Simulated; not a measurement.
# Ta4GeIr: from a guess to a relaxed structure, part 2 of 2

Aim: relax a trial structure of Ta4GeIr and see where it ends.

DFT PBE, scalar-relativistic, plane waves, PAW. The steps go on from the part before.

## 4. Spin check on a coarse mesh

The input, input.yaml:

```yaml
crystal:
  lattice:
    - [0.0, 3.8019621233, 3.8019621233]
    - [3.8019621233, 0.0, 3.8019621233]
    - [3.8019621233, 3.8019621233, 0.0]
  atoms:
    - { symbol: Ta, position: [0.1242702668, 0.6271891995, 0.1242702668] }
    - { symbol: Ta, position: [0.1242702668, 0.1242702668, 0.1242702668] }
    - { symbol: Ta, position: [0.6271891995, 0.1242702668, 0.1242702668] }
    - { symbol: Ta, position: [0.1242702668, 0.1242702668, 0.6271891995] }
    - { symbol: Ge, position: [0.75, 0.75, 0.75] }
    - { symbol: Ir, position: [0.5, 0.5, 0.5], spin: 1.0 }
basis:
  ecutwfc: 420
kpoints:
  mp_grid: { grid: [4, 4, 4] }
hamiltonian:
  xc: pbe
scf:
  occupations: { method: gaussian, width: 0.1 }
  lower_state_search: "off"
output:
  forces: true
  stress: true
  eigenvalues: true
  populations: true
magnetization:
  spin_polarized: true
```

The run is started by

```bash
> dft run input.yaml --threads 1 --pin off --max-ram 2560MiB --backend cpu --events-out ev --progress --plain --runs-dir out
```

What it wrote (excerpt; [...] marks lines left out):

```text
[...]
SCF converged after 16 iterations
Magnetization: 0.0000 μB (41.5000 up, 41.5000 down)
Absolute magnetization: 0.0000 μB (∫|ρ↑−ρ↓|, with the PAW one-centre terms)
Spin contamination: 0.0000 ħ² per cell (⟨S²⟩ above its minimum at these occupations)
Per-site moments (μB) at R_I (Å): [(3.806869540887537e-7, 1.1024882226437605), (3.806869536517239e-7, 1.1024882226437605), (3.806869538764659e-7, 1.1024882226437605), (3.806869538142257e-7, 1.1024882226437605), (-1.9030476230527236e-7, 1.2996891742724153), (1.170617690055316e-6, 1.301069423525932)]
Free energy (F): -55956.749737 eV
[...]
E sigma→0 (E₀):  -55956.732680 eV
Entropy (-TS):   -0.034114 eV (-5.686 meV/atom)
Fermi energy:    17.527700 eV
[...]
--- Forces (eV/Å), atoms counted from 1 ---
  atom   1  Ta    -0.00413009     0.00413009    -0.00413009
  atom   2  Ta     0.00413009     0.00413009     0.00413009
  atom   3  Ta     0.00413009    -0.00413009    -0.00413009
  atom   4  Ta    -0.00413009    -0.00413009     0.00413009
  atom   5  Ge     0.00000000    -0.00000000    -0.00000000
  atom   6  Ir    -0.00000000     0.00000000     0.00000000
[...]
--- Stress (GPa, compression-positive) ---
       -0.068841       0.000000       0.000000
        0.000000      -0.068841      -0.000000
        0.000000      -0.000000      -0.068841
  P = ⅓ Tr σ = -0.0688 GPa (-0.688 kbar)
--- Band table (eV; the first three rows and the last of 16) ---
[...]
--- Löwdin populations: 6 sites ---
  site symbol       q [e]    m [muB]
     0     Ta     12.8819     0.0000
     1     Ta     12.8819     0.0000
     2     Ta     12.8819     0.0000
     3     Ta     12.8819     0.0000
     4     Ge     14.3120    -0.0000
     5     Ir     16.6990     0.0000
  spilling = 0.005559 (of n_electrons = 83.000000)
```

Run time: 29 s. Hardware: 1 thread of Intel Xeon at 2.50GHz (Skylake/Cascade Lake), shared host; peak memory 0.42 GiB.

By site:

| atom | Löwdin electrons |
| --- | --- |
| Ta1 | 12.88 |
| Ta2 | 12.88 |
| Ta3 | 12.88 |
| Ta4 | 12.88 |
| Ge5 | 14.31 |
| Ir6 | 16.70 |

The Löwdin counts miss 0.46 of the 83 electrons, which the atomic orbitals do not span, so they are no charges.

The same cell is solved with trial moments on Ir. The largest site moment that stays is 0.00 μB and the cell's total 0.00 μB. The workflow keeps spin only above 0.25 μB on a site, so the next run goes without spin.

## 5. Final relaxation

The end of the coarse run is made exact in the group found at a tolerance of 0.06 Å and reduced to its primitive cell.

Changes to input.yaml since step 4:

```diff
@@ -11,3 +11,3 @@
     - { symbol: Ge, position: [0.75, 0.75, 0.75] }
-    - { symbol: Ir, position: [0.5, 0.5, 0.5], spin: 1.0 }
+    - { symbol: Ir, position: [0.5, 0.5, 0.5] }
 basis:
@@ -15,3 +15,3 @@
 kpoints:
-  mp_grid: { grid: [4, 4, 4] }
+  mp_grid: { grid: [8, 8, 8] }
 hamiltonian:
@@ -20,3 +20,2 @@
   occupations: { method: gaussian, width: 0.1 }
-  lower_state_search: "off"
 output:
@@ -25,4 +24,6 @@
   eigenvalues: true
-  populations: true
-magnetization:
-  spin_polarized: true
+relax:
+  adjacent_minimum: "off"
+  f_tol: 0.01
+  max_steps: 80
+  cell: { stress_tol: 0.05 }
```

The run is started by

```bash
> dft run input.yaml --threads 1 --pin off --max-ram 2560MiB --backend cpu --events-out ev --progress --plain --runs-dir out
```

What it wrote:

```text
Warning: RAYON_NUM_THREADS=1 ignored (pool sized by the plan → 1); use --threads N
[... 10 set-up lines as earlier in the session ...]
Crystal: 6 atoms, lattice volume = 109.914 Å³
Basis set: ecut = 420 eV, 2109 PW (Γ), exchange–correlation on 72×72×72 points (8 copies of the dense FFT grid, shifted against one another)
Bands: 50, of which v1, the nominal top of the filled ones, is band 42 counted from 1 (41 counted from 0)
[... 2 set-up lines as earlier in the session ...]
k-points: 29 of 512 (time reversal used)
[... 10 set-up lines as earlier in the session ...]
SCF iter   1: F=—  HF=-55956.853576 eV  |F-HF|=—  |Δ(HF+E_count)|=         —  Δρ=1.17e-2  dr2=3.96e-1  ethr=1.77e-3  ⟨swp⟩=5.0  Hψ=4773  notcnv=0
preconditioner: auto → Kerker (q_TF=auto, 2.604 Å⁻¹)  [metal: Δε(μ)=0.043 eV  Ē_g=4.847 eV  σ=0.100 eV  W_gap=0.23  n_scr=26 (ndim 8)  ℏωp=20.3 eV  f_vac=0.000  D(μ)=3.83/eV (n_scr^D=26)]
SCF iter   2: F=—  HF=-55956.818057 eV  |F-HF|=—  |Δ(HF+E_count)|=   3.55e-2  Δρ=6.40e-3  dr2=1.24e-1  ethr=4.78e-4  ⟨swp⟩=1.0  Hψ=1682  notcnv=0
SCF iter   3: F=—  HF=-55956.799443 eV  |F-HF|=—  |Δ(HF+E_count)|=   1.86e-2  Δρ=8.19e-4  dr2=1.32e-3  ethr=1.50e-4  ⟨swp⟩=2.0  Hψ=1794  notcnv=0
SCF iter   4: F=—  HF=-55956.799292 eV  |F-HF|=—  |Δ(HF+E_count)|=   1.51e-4  Δρ=2.94e-4  dr2=8.64e-5  ethr=1.59e-6  ⟨swp⟩=2.0  Hψ=1995  notcnv=0
SCF iter   5: F=—  HF=-55956.799190 eV  |F-HF|=—  |Δ(HF+E_count)|=   1.02e-4  Δρ=1.14e-4  dr2=2.08e-5  ethr=1.04e-7  ⟨swp⟩=2.0  Hψ=1843  notcnv=0  defer=6
SCF iter   6: F=—  HF=-55956.799193 eV  |F-HF|=—  |Δ(HF+E_count)|=   3.49e-6  Δρ=2.75e-5  dr2=1.81e-6  ethr=2.51e-8  ⟨swp⟩=2.0  Hψ=2004  notcnv=0  defer=6
SCF iter   7: F=-55956.799193 eV  HF=-55956.799193 eV  |F-HF|=1.32e-8  |Δ(HF+E_count)|=   2.46e-7  Δρ=5.16e-6  dr2=3.24e-8  ethr=1.20e-10  ⟨swp⟩=8.7  Hψ=6161  notcnv=0
SCF 1 converged in 7 iterations: F = -55956.799193 eV  dr2 = 3.24e-8
relax step   1: F+E_penalty+E_count = -55956.79919316 eV  Δ(F+E_penalty+E_count) = +0.000e0 eV  max|allowed force component| = 1.894e-2 eV/Å  Δτ_max = 0.0000 Å  P = -0.627 GPa  Ω = 109.914 Å³  (7 SCF iters, dr2 threshold 1.00e-7 eV, accepted)
Crystal: 6 atoms, lattice volume = 108.881 Å³
[... 2 set-up lines as earlier in the session ...]
iter 1 solved again at ethr=2.85e-5 eV; its pass at ethr=3.10e-3 eV (dr2=2.36e-2 eV) is discarded
SCF iter   1: F=—  HF=-55956.801191 eV  |F-HF|=—  |Δ(HF+E_count)|=         —  Δρ=2.67e-3  dr2=2.38e-2  ethr=2.85e-5  ⟨swp⟩=1.0  Hψ=5046  notcnv=0
preconditioner: auto → Kerker (q_TF=auto, 2.608 Å⁻¹)  [metal: Δε(μ)=0.046 eV  Ē_g=4.918 eV  σ=0.100 eV  W_gap=0.25  n_scr=26 (ndim 8)  ℏωp=20.4 eV  f_vac=0.000  D(μ)=3.62/eV (n_scr^D=26)]
SCF iter   2: F=—  HF=-55956.799412 eV  |F-HF|=—  |Δ(HF+E_count)|=   1.78e-3  Δρ=1.33e-3  dr2=6.46e-3  ethr=2.85e-5  ⟨swp⟩=1.0  Hψ=1450  notcnv=0
SCF iter   3: F=—  HF=-55956.798661 eV  |F-HF|=—  |Δ(HF+E_count)|=   7.51e-4  Δρ=1.58e-4  dr2=6.67e-5  ethr=7.78e-6  ⟨swp⟩=1.4  Hψ=1472  notcnv=0
SCF iter   4: F=—  HF=-55956.798662 eV  |F-HF|=—  |Δ(HF+E_count)|=   3.87e-7  Δρ=5.42e-5  dr2=2.91e-6  ethr=8.04e-8  ⟨swp⟩=2.0  Hψ=2078  notcnv=0
iter 5 did not close the SCF: its close was put off for the readings that it lacked (scf_convergence_deferred on its scf_iter line)
SCF iter   5: F=-55956.798658 eV  HF=-55956.798658 eV  |F-HF|=1.64e-7  |Δ(HF+E_count)|=   3.30e-6  Δρ=2.18e-5  dr2=4.74e-7  ethr=3.51e-9  ⟨swp⟩=2.0  Hψ=2004  notcnv=0
SCF iter   6: F=-55956.798658 eV  HF=-55956.798658 eV  |F-HF|=4.09e-8  |Δ(HF+E_count)|=   5.53e-8  Δρ=5.85e-6  dr2=6.01e-8  ethr=5.72e-10  ⟨swp⟩=3.4  Hψ=5298  notcnv=0
SCF 2 converged in 6 iterations: F = -55956.798658 eV  dr2 = 6.01e-8
relax step   2: F+E_penalty+E_count = -55956.79865827 eV  Δ(F+E_penalty+E_count) = +5.349e-4 eV  max|allowed force component| = 2.159e-2 eV/Å  Δτ_max = 0.0013 Å  P = +0.910 GPa  Ω = 108.881 Å³  energy of the carried Pulay correction = +3.489e-4 eV  (6 SCF iters, dr2 threshold 6.00e-7 eV, rejected (line search))
Crystal: 6 atoms, lattice volume = 109.490 Å³
iter 1 solved again at ethr=9.75e-6 eV; its pass at ethr=3.10e-3 eV (dr2=8.09e-3 eV) is discarded
SCF iter   1: F=—  HF=-55956.801087 eV  |F-HF|=—  |Δ(HF+E_count)|=         —  Δρ=1.57e-3  dr2=8.34e-3  ethr=9.75e-6  ⟨swp⟩=1.0  Hψ=4967  notcnv=0
preconditioner: auto → Kerker (q_TF=auto, 2.605 Å⁻¹)  [metal: Δε(μ)=0.033 eV  Ē_g=4.905 eV  σ=0.100 eV  W_gap=0.18  n_scr=26 (ndim 8)  ℏωp=20.4 eV  f_vac=0.000  D(μ)=3.61/eV (n_scr^D=26)]
SCF iter   2: F=—  HF=-55956.800459 eV  |F-HF|=—  |Δ(HF+E_count)|=   6.27e-4  Δρ=7.77e-4  dr2=2.23e-3  ethr=9.75e-6  ⟨swp⟩=1.0  Hψ=1450  notcnv=0
SCF iter   3: F=—  HF=-55956.800200 eV  |F-HF|=—  |Δ(HF+E_count)|=   2.60e-4  Δρ=9.40e-5  dr2=2.31e-5  ethr=2.68e-6  ⟨swp⟩=1.4  Hψ=1472  notcnv=0
SCF iter   4: F=—  HF=-55956.800200 eV  |F-HF|=—  |Δ(HF+E_count)|=   6.43e-7  Δρ=3.26e-5  dr2=1.04e-6  ethr=2.79e-8  ⟨swp⟩=2.0  Hψ=2078  notcnv=0
SCF iter   5: F=—  HF=-55956.800217 eV  |F-HF|=—  |Δ(HF+E_count)|=   1.68e-5  Δρ=1.26e-5  dr2=1.53e-7  ethr=1.25e-9  ⟨swp⟩=2.0  Hψ=2001  notcnv=0
SCF iter   6: F=—  HF=-55956.800217 eV  |F-HF|=—  |Δ(HF+E_count)|=   1.18e-8  Δρ=3.37e-6  dr2=1.84e-8  ethr=1.84e-10  ⟨swp⟩=2.2  Hψ=1970  notcnv=0
SCF iter   7: F=—  HF=-55956.800217 eV  |F-HF|=—  |Δ(HF+E_count)|=   4.45e-9  Δρ=9.24e-7  dr2=9.25e-10  ethr=2.22e-11  ⟨swp⟩=2.0  Hψ=1913  notcnv=0
SCF iter   8: F=-55956.800217 eV  HF=-55956.800217 eV  |F-HF|=0.00e0  |Δ(HF+E_count)|=  8.00e-11  Δρ=1.23e-7  dr2=1.67e-11  ethr=1.00e-12  ⟨swp⟩=3.1  Hψ=5905  notcnv=0
SCF 3 converged in 8 iterations: F = -55956.800217 eV  dr2 = 1.67e-11
relax step   3: F+E_penalty+E_count = -55956.80021705 eV  Δ(F+E_penalty+E_count) = -1.024e-3 eV  max|allowed force component| = 5.385e-4 eV/Å  Δτ_max = 0.0006 Å  P = -0.005 GPa  Ω = 109.490 Å³  energy of the carried Pulay correction = +1.428e-4 eV  (8 SCF iters, accepted)
[... 1 set-up line as earlier in the session ...]
iter 1 solved again at ethr=2.26e-7 eV; its pass at ethr=3.10e-3 eV (dr2=1.87e-4 eV) is discarded
SCF iter   1: F=—  HF=-55956.800031 eV  |F-HF|=—  |Δ(HF+E_count)|=         —  Δρ=9.32e-6  dr2=1.46e-8  ethr=2.26e-7  ⟨swp⟩=3.2  Hψ=8133  notcnv=0
eigensolver tolerance schedule: the retry pair's looser diagonalisation over-reported the residual by 12850.50 of it (diagonalisation noise at 14.70 of the residual, at the tolerance the schedule requests for it); recorded, not acted on — ethr = c·dr2/N_el stays at c = 1.0e-1
preconditioner: auto → Kerker (q_TF=auto, 2.605 Å⁻¹)  [metal: Δε(μ)=0.036 eV  Ē_g=4.899 eV  σ=0.100 eV  W_gap=0.20  n_scr=26 (ndim 8)  ℏωp=20.4 eV  f_vac=0.000  D(μ)=3.61/eV (n_scr^D=26)]
SCF iter   2: F=—  HF=-55956.800048 eV  |F-HF|=—  |Δ(HF+E_count)|=   1.67e-5  Δρ=4.94e-6  dr2=3.86e-9  ethr=1.76e-11  ⟨swp⟩=3.4  Hψ=3459  notcnv=0
SCF iter   3: F=—  HF=-55956.800048 eV  |F-HF|=—  |Δ(HF+E_count)|=   2.08e-9  Δρ=9.84e-7  dr2=1.77e-10  ethr=4.65e-12  ⟨swp⟩=2.0  Hψ=2649  notcnv=0
iter 4 did not close the SCF: its close was put off for the readings that it lacked (scf_convergence_deferred on its scf_iter line)
SCF iter   4: F=-55956.800048 eV  HF=-55956.800048 eV  |F-HF|=7.28e-12  |Δ(HF+E_count)|=  2.18e-11  Δρ=1.66e-7  dr2=2.98e-11  ethr=1.00e-12  ⟨swp⟩=2.0  Hψ=1595  notcnv=0
iter 5 did not close the SCF: its close was put off for the readings that it lacked (scf_convergence_deferred on its scf_iter line)
SCF iter   5: F=-55956.800048 eV  HF=-55956.800048 eV  |F-HF|=2.18e-11  |Δ(HF+E_count)|=  1.46e-11  Δρ=6.40e-8  dr2=4.26e-12  ethr=1.00e-12  ⟨swp⟩=1.0  Hψ=1450  notcnv=0
iter 6 did not close the SCF: its close was put off for the readings that it lacked (scf_convergence_deferred on its scf_iter line)
SCF iter   6: F=-55956.800048 eV  HF=-55956.800048 eV  |F-HF|=7.28e-12  |Δ(HF+E_count)|=  2.18e-11  Δρ=1.15e-8  dr2=1.36e-13  ethr=1.00e-12  ⟨swp⟩=1.0  Hψ=1450  notcnv=0
iter 7 did not close the SCF: its close was put off for the readings that it lacked (scf_convergence_deferred on its scf_iter line)
SCF iter   7: F=-55956.800048 eV  HF=-55956.800048 eV  |F-HF|=0.00e0  |Δ(HF+E_count)|=  1.46e-11  Δρ=2.50e-9  dr2=9.14e-15  ethr=1.00e-12  ⟨swp⟩=1.0  Hψ=1450  notcnv=0
SCF iter   8: F=-55956.800048 eV  HF=-55956.800048 eV  |F-HF|=7.28e-12  |Δ(HF+E_count)|=  3.64e-11  Δρ=6.29e-10  dr2=4.94e-16  ethr=1.00e-12  ⟨swp⟩=1.1  Hψ=3041  notcnv=0
SCF 4 converged in 8 iterations: F = -55956.800048 eV  dr2 = 4.94e-16
relax step   4: F+E_penalty+E_count = -55956.80004777 eV  Δ(F+E_penalty+E_count) = +1.693e-4 eV  max|allowed force component| = 5.348e-4 eV/Å  Δτ_max = 0.0000 Å  P = -0.005 GPa  Ω = 109.490 Å³  stress off target by 5.24e-3 GPa  SCF on the basis re-selected at this cell (its energy is not comparable with the rows above)  (8 SCF iters)
basis re-selected at this cell: Δ(F+E_penalty+E_count) = +1.693e-4 eV, ΔP = -0.000 GPa vs the last step (what re-selecting the basis moved, of the pressure what is left beyond the Pulay correction that the steps carried, after the strain that the cell walked since its last selection, with what the two solves' SCF thresholds leave and, on support functions, any second-order correction that the steps lacked; it is no measure of the basis error at this ecutwfc). This SCF's stress stands 5.24e-3 GPa from its target on what of the cell is left free (relax.cell.stress_tol is 5.00e-2 GPa) and its largest allowed force component is 5.35e-4 eV/Å (relax.f_tol is 1.00e-2 eV/Å): within both
SCF converged after 8 iterations
Free energy (F): -55956.800048 eV
Harris-Foulkes:  -55956.800048 eV  (|F-HF|=7.28e-12)
Internal energy: -55956.781973 eV  (E = F + TS)
E sigma→0 (E₀):  -55956.791011 eV
Entropy (-TS):   -0.018074 eV (-3.012 meV/atom)
Fermi energy:    17.625478 eV
--- Per-component energies (eV) ---
  E_band       = -722.062794
  E_kinetic    = 2198.169501
  E_local      = -5872.148321  (includes V_loc(G=0)·N_el)
  E_nonlocal   = 554.610052
  E_hartree    = 2286.326136
  E_xc         = -1215.587572
  E_vxc        = -1178.505222  (∫ρ·V_xc dr)
  E_paw        = -44830.663148  (= ΣΔE_a)
  E_vpaw       = -996.842138  (= ΣTr[D̂ρ^β])
  E_aug_tail   = 0.001062  (compensation charges beyond the density's cutoff)
  E_ewald      = -9077.489684
  E_smearing   = -0.018074  (= −TS)
  E_closure    = 0.000000  (closes the sum)
  Σ components = -55956.800048   (vs F -55956.800048, Δ=0.00e0)
--- Forces (eV/Å), atoms counted from 1 ---
  atom   1  Ta     0.00053481    -0.00053481     0.00053481
  atom   2  Ta    -0.00053481    -0.00053481    -0.00053481
  atom   3  Ta    -0.00053481     0.00053481     0.00053481
  atom   4  Ta     0.00053481     0.00053481    -0.00053481
  atom   5  Ge     0.00000000    -0.00000000     0.00000000
  atom   6  Ir    -0.00000000    -0.00000000    -0.00000000
  max |Σ_I F_I| component: 4.29e-17 eV/Å
--- Stress (GPa, compression-positive) ---
       -0.005237       0.000000       0.000000
        0.000000      -0.005237      -0.000000
        0.000000      -0.000000      -0.005237
  P = ⅓ Tr σ = -0.0052 GPa (-0.052 kbar)
--- Band table (eV; the first three rows and the last of 29) ---
  k-point 0: bands = ["-74.3258", "-50.0165", "-49.7966", "-49.7966", "-49.7966", "-31.1529", "-31.1529", "-31.1529", "-17.8722", "-17.0492", "-17.0492", "-17.0492", "-16.7942", "-16.7942", "-16.0288", "-16.0288", "-16.0288", "-15.6238", "-15.6238", "-15.6238", "-7.1493", "-7.1493", "-7.1436", "-7.1436", "-7.1436", "7.5134", "11.2923", "13.3467", "13.3467", "13.3467", "13.5797", "13.5797", "13.5797", "14.7729", "15.0170", "15.0170", "16.0921", "16.0921", "16.1132", "16.1132", "16.1132", "18.9749", "18.9749", "18.9749", "21.1559", "21.1559", "21.1559", "21.4869", "21.4869", "21.4869"]
  k-point 1: bands = ["-74.3258", "-50.0104", "-49.8029", "-49.7966", "-49.7966", "-31.1529", "-31.1529", "-31.1529", "-17.8238", "-17.0353", "-17.0269", "-17.0269", "-16.7825", "-16.7825", "-16.0578", "-16.0578", "-16.0288", "-15.7037", "-15.6344", "-15.6344", "-7.1494", "-7.1494", "-7.1437", "-7.1436", "-7.1436", "7.6394", "11.3829", "12.9053", "13.3615", "13.3615", "13.6523", "13.7592", "13.7592", "15.0221", "15.0221", "15.4413", "15.9401", "15.9401", "16.0254", "16.3109", "16.3109", "18.4660", "18.8428", "18.8428", "20.9080", "20.9148", "20.9148", "21.1040", "21.4000", "21.4000"]
  k-point 2: bands = ["-74.3258", "-49.9940", "-49.8198", "-49.7966", "-49.7966", "-31.1530", "-31.1530", "-31.1528", "-17.7003", "-16.9810", "-16.9774", "-16.9774", "-16.7354", "-16.7354", "-16.1464", "-16.1464", "-16.0287", "-15.9237", "-15.6563", "-15.6563", "-7.1496", "-7.1496", "-7.1439", "-7.1435", "-7.1435", "7.9749", "11.4010", "12.6543", "13.4696", "13.4696", "13.7430", "14.1502", "14.1502", "15.0015", "15.0015", "15.6701", "15.9111", "15.9111", "16.5355", "16.5355", "16.5835", "17.9313", "18.5449", "18.5449", "19.7733", "20.2535", "20.2535", "20.9844", "21.2387", "21.2387"]
  k-point 28: bands = ["-74.3258", "-49.9155", "-49.8996", "-49.7965", "-49.7965", "-31.1530", "-31.1529", "-31.1528", "-17.1217", "-17.0710", "-16.8202", "-16.8051", "-16.5383", "-16.5158", "-16.4824", "-16.4728", "-16.1892", "-16.1858", "-15.8134", "-15.8120", "-7.1504", "-7.1498", "-7.1439", "-7.1438", "-7.1437", "8.8004", "12.3775", "12.4805", "12.8182", "14.3719", "14.4271", "14.6496", "14.6779", "15.1183", "15.1916", "15.4959", "15.7579", "15.7904", "16.2386", "16.6088", "17.2143", "17.4360", "17.9522", "18.5302", "18.6387", "18.9924", "19.2737", "19.9747", "20.3786", "20.5591"]
--- Relaxed structure (3 steps of the walk, 2 accepted, 1 SCFs on fresh bases) ---
  F+E_penalty+E_count = -55956.80004777 eV   max|allowed force component| = 5.348e-4 eV/Å   (the final SCF, on the basis selected at the relaxed cell)
  cell:  # Å, volume = 109.4899 Å³
    - [-5.095372032895593e-35, 3.79706505294739, 3.79706505294739]
    - [3.79706505294739, 1.528611609868677e-34, 3.79706505294739]
    - [3.79706505294739, 3.79706505294739, 0.0]
  atoms:
    - { symbol: Ta, position: [0.12422351903090956, 0.6273294429072713, 0.12422351903090956] }
    - { symbol: Ta, position: [0.12422351903090958, 0.12422351903090958, 0.12422351903090958] }
    - { symbol: Ta, position: [0.6273294429072713, 0.12422351903090956, 0.12422351903090956] }
    - { symbol: Ta, position: [0.12422351903090958, 0.12422351903090958, 0.6273294429072713] }
    - { symbol: Ge, position: [0.75, 0.75, 0.75] }
    - { symbol: Ir, position: [0.5, 0.5, 0.5] }
```

Run time: 1.8 min. Hardware: 1 thread of Intel Xeon at 2.50GHz (Skylake/Cascade Lake), shared host; peak memory 0.47 GiB.

Step by step:

```csv
step,E - E(step 1) (eV/cell),largest force component (eV/Å),pressure (GPa),volume (Å³)
1,0.0000,0.0189,-0.63,109.91
2,0.0005,0.0216,0.91,108.88
3,-0.0010,0.0005,0.00,109.49
4,-0.0009,0.0005,-0.01,109.49
```

Step 1 is the start. Step 4 repeats the geometry before it on a plane-wave basis chosen anew for that cell, so its energy need not be comparable with the rows above. Step 2 was tried and not accepted.

Lengths and angles in the start's conventional setting:

|  | before | after | change |
| --- | --- | --- | --- |
| a (Å) | 7.604 | 7.594 | -0.1 % |
| b (Å) | 7.604 | 7.594 | -0.1 % |
| c (Å) | 7.604 | 7.594 | -0.1 % |
| volume (Å³/atom) | 18.32 | 18.25 | -0.4 % |
| shortest distance (Å) | 2.673 | 2.668 | -0.2 % |
| space group (0.01 Å) | F-43m | F-43m | same |

The run keeps the 24 symmetry operations of the start, so it could not have lowered the symmetry.

## 6. Results

What follows sums up all 2 parts. Changes of volume or cell count from the first structure of part 1.

```
                              quantity                                                                      value
symmetry at the end (tolerance 0.05 Å)                                                space group F-43m (No. 216)
                     conventional cell  a = 7.594 Å, b = 7.594 Å, c = 7.594 Å, α = 90.00°, β = 90.00°, γ = 90.00°
                                volume                                                              18.25 Å³/atom
              energy over the elements                                                              +0.42 eV/atom
                       gap on the mesh                                                               none (metal)
```

The space group F-43m (No. 216) is kept, and the volume per atom shrinks by 3.4 % from the first guess. With a positive formation energy it can't be a ground state. No finished test with a distortion of lower symmetry is shown, so the end may be a saddle point. Spin-orbit coupling is left out for Ir, Ta. Where forces pass 15 eV/Å atoms stand far too close, the PAW spheres overlap strongly and those numbers are rough. Other magnetic orders were not searched.
